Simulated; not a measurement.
**CH4BF: interaction energy of a dimer with the counterpoise correction**

How strongly do two molecules of CH4BF bind, and how much of that is basis error? Wanted for CH4BF: the interaction energy of a dimer with the counterpoise correction.

Computed with an electronic-structure code, driven from Python. Level of theory: MP2/def2-SVP.

### 1 The system

Bond lengths: B1–C2 1.532 Å, C2–F3 1.373 Å, B1–H4 1.126 Å, B1–H5 1.236 Å, C2–H6 1.121 Å, C2–H7 1.133 Å. Angles: B1–C2–F3 107.4°, B1–C2–H6 110.7°, B1–C2–H7 110.1°, F3–C2–H6 110.6°, F3–C2–H7 109.9°, H6–C2–H7 108.1°, C2–B1–H4 122.8°, C2–B1–H5 120.5°, H4–B1–H5 116.6°.

No structure file is read: the coordinates are typed or built in the script.

### 2 The code

Input file run_dimer.py:

```python
"""Binding of a CH4BF dimer at a trial geometry."""

import dft

BASIS_SET = "def2-SVP"
METHOD = "mp2"

FIRST = [
    ("B", (-0.7017, 0.0983, -0.5046)),
    ("C", (0.5424, -0.0447, 0.3784)),
    ("F", (0.5606, -1.331, 0.8568)),
    ("H", (-1.4265, -0.7449, -0.6792)),
    ("H", (-0.9664, 1.178, -1.046)),
    ("H", (0.5148, 0.6899, 1.2248)),
    ("H", (1.4765, 0.1544, -0.2305)),
]
SECOND = [
    ("B", (-1.9613, -3.0211, 2.3341)),
    ("C", (-3.0638, -2.2569, 1.5937)),
    ("F", (-2.9712, -0.9392, 1.9663)),
    ("H", (-1.244, -2.5225, 3.0438)),
    ("H", (-1.8386, -4.2429, 2.1892)),
    ("H", (-4.074, -2.669, 1.8514)),
    ("H", (-2.9193, -2.353, 0.4744)),
]

def energy(atoms, ghosts=()):
    molecule = dft.Crystal.molecule()
    for symbol, xyz in atoms:
        molecule = molecule.atom(symbol, xyz)
    calc = (
        molecule.calculation()
        .basis(gaussian=BASIS_SET)
        .correlation(METHOD)  # correlation on top of the mean field
    )
    deck = calc.input()
    if ghosts:
        deck = deck.set(dft.key.basis.gaussian.ghost_atoms, [{"symbol": s, "position_ang": list(xyz)} for s, xyz in ghosts])
    return dft.Session.from_dict(deck).plan().execute().report["free_energy_ev"]

# monomers in their own basis and in the basis of the dimer
both = energy(FIRST + SECOND)
alone = energy(FIRST) + energy(SECOND)
ghosted = energy(FIRST, SECOND) + energy(SECOND, FIRST)
print(f"dimer {both:.6f} eV")
print(f"interaction, uncorrected   {23.060548 * (both - alone):8.3f} kcal/mol")
print(f"interaction, counterpoise  {23.060548 * (both - ghosted):8.3f} kcal/mol")
print(f"basis-set superposition    {23.060548 * (alone - ghosted):8.3f} kcal/mol")
```

### 3 What the engine is handed

The package turns the script's settings into the engine's input (first run):

```yaml
crystal:
  periodic: [false, false, false]
  atoms:
    - { symbol: B, position_ang: [-0.7017, 0.0983, -0.5046] }
    - { symbol: C, position_ang: [0.5424, -0.0447, 0.3784] }
    - { symbol: F, position_ang: [0.5606, -1.331, 0.8568] }
    - { symbol: H, position_ang: [-1.4265, -0.7449, -0.6792] }
    - { symbol: H, position_ang: [-0.9664, 1.178, -1.046] }
    - { symbol: H, position_ang: [0.5148, 0.6899, 1.2248] }
    - { symbol: H, position_ang: [1.4765, 0.1544, -0.2305] }
    - { symbol: B, position_ang: [-1.9613, -3.0211, 2.3341] }
    - { symbol: C, position_ang: [-3.0638, -2.2569, 1.5937] }
    - { symbol: F, position_ang: [-2.9712, -0.9392, 1.9663] }
    - { symbol: H, position_ang: [-1.244, -2.5225, 3.0438] }
    - { symbol: H, position_ang: [-1.8386, -4.2429, 2.1892] }
    - { symbol: H, position_ang: [-4.074, -2.669, 1.8514] }
    - { symbol: H, position_ang: [-2.9193, -2.353, 0.4744] }
basis:
  gaussian:
    orbitals: def2-SVP
correlation:
  method: mp2
```

### 4 Running it

Launch:

```console
$ python run_dimer.py
```

The program printed:

```text
dimer -8955.746560 eV
interaction, uncorrected     -4.418 kcal/mol
interaction, counterpoise    -1.851 kcal/mol
basis-set superposition       2.567 kcal/mol
```

It took 5.1 s on 1 thread of Arm Neoverse V2, shared host; peak memory 0.27 GiB.

### 5 Inputs of later runs

The engine's inputs for some of the other runs:

Run 3, against run 1:

```diff
@@ -4,7 +3,0 @@
-    - { symbol: B, position_ang: [-0.7017, 0.0983, -0.5046] }
-    - { symbol: C, position_ang: [0.5424, -0.0447, 0.3784] }
-    - { symbol: F, position_ang: [0.5606, -1.331, 0.8568] }
-    - { symbol: H, position_ang: [-1.4265, -0.7449, -0.6792] }
-    - { symbol: H, position_ang: [-0.9664, 1.178, -1.046] }
-    - { symbol: H, position_ang: [0.5148, 0.6899, 1.2248] }
-    - { symbol: H, position_ang: [1.4765, 0.1544, -0.2305] }
```

Run 4, against run 1:

```diff
@@ -11,7 +10,0 @@
-    - { symbol: B, position_ang: [-1.9613, -3.0211, 2.3341] }
-    - { symbol: C, position_ang: [-3.0638, -2.2569, 1.5937] }
-    - { symbol: F, position_ang: [-2.9712, -0.9392, 1.9663] }
-    - { symbol: H, position_ang: [-1.244, -2.5225, 3.0438] }
-    - { symbol: H, position_ang: [-1.8386, -4.2429, 2.1892] }
-    - { symbol: H, position_ang: [-4.074, -2.669, 1.8514] }
-    - { symbol: H, position_ang: [-2.9193, -2.353, 0.4744] }
@@ -20,0 +14,8 @@
+    ghost_atoms:
+      - { symbol: B, position_ang: [-1.9613, -3.0211, 2.3341] }
+      - { symbol: C, position_ang: [-3.0638, -2.2569, 1.5937] }
+      - { symbol: F, position_ang: [-2.9712, -0.9392, 1.9663] }
+      - { symbol: H, position_ang: [-1.244, -2.5225, 3.0438] }
+      - { symbol: H, position_ang: [-1.8386, -4.2429, 2.1892] }
+      - { symbol: H, position_ang: [-4.074, -2.669, 1.8514] }
+      - { symbol: H, position_ang: [-2.9193, -2.353, 0.4744] }
```

Run 5, against run 1:

```diff
@@ -4,7 +3,0 @@
-    - { symbol: B, position_ang: [-0.7017, 0.0983, -0.5046] }
-    - { symbol: C, position_ang: [0.5424, -0.0447, 0.3784] }
-    - { symbol: F, position_ang: [0.5606, -1.331, 0.8568] }
-    - { symbol: H, position_ang: [-1.4265, -0.7449, -0.6792] }
-    - { symbol: H, position_ang: [-0.9664, 1.178, -1.046] }
-    - { symbol: H, position_ang: [0.5148, 0.6899, 1.2248] }
-    - { symbol: H, position_ang: [1.4765, 0.1544, -0.2305] }
@@ -20,0 +14,8 @@
+    ghost_atoms:
+      - { symbol: B, position_ang: [-0.7017, 0.0983, -0.5046] }
+      - { symbol: C, position_ang: [0.5424, -0.0447, 0.3784] }
+      - { symbol: F, position_ang: [0.5606, -1.331, 0.8568] }
+      - { symbol: H, position_ang: [-1.4265, -0.7449, -0.6792] }
+      - { symbol: H, position_ang: [-0.9664, 1.178, -1.046] }
+      - { symbol: H, position_ang: [0.5148, 0.6899, 1.2248] }
+      - { symbol: H, position_ang: [1.4765, 0.1544, -0.2305] }
```

### 6 Run by run

One row for each of the 5 runs:

```csv
run,system,ghost atoms,energy (eV),iterations in all,CPU time (s)
1,C2H8B2F2,not set,-8955.7466,12,1.9
2,CH4BF,not set,-4477.7775,12,0.28
3,CH4BF,not set,-4477.7775,12,0.27
4,CH4BF,a list of 7,-4477.8341,12,1.1
5,CH4BF,a list of 7,-4477.8322,12,1.1
```

Totals carry meaning only in balanced differences at one level of theory.

### 7 Summary of results

| quantity | value |
| --- | --- |
| interaction energy, uncorrected | -4.418 kcal/mol |
| interaction energy, counterpoise | -1.851 kcal/mol |
| runs compared | 5 |

The counterpoise correction takes away 58 % of the apparent binding. Uncorrected it is -4.418 kcal/mol, with the counterpoise correction -1.851 kcal/mol; the difference, 2.57 kcal/mol, is the superposition error. The dimer is a generated trial pose of unrelaxed monomers, not a minimum, so the figure is no binding energy, and the basis set is small.
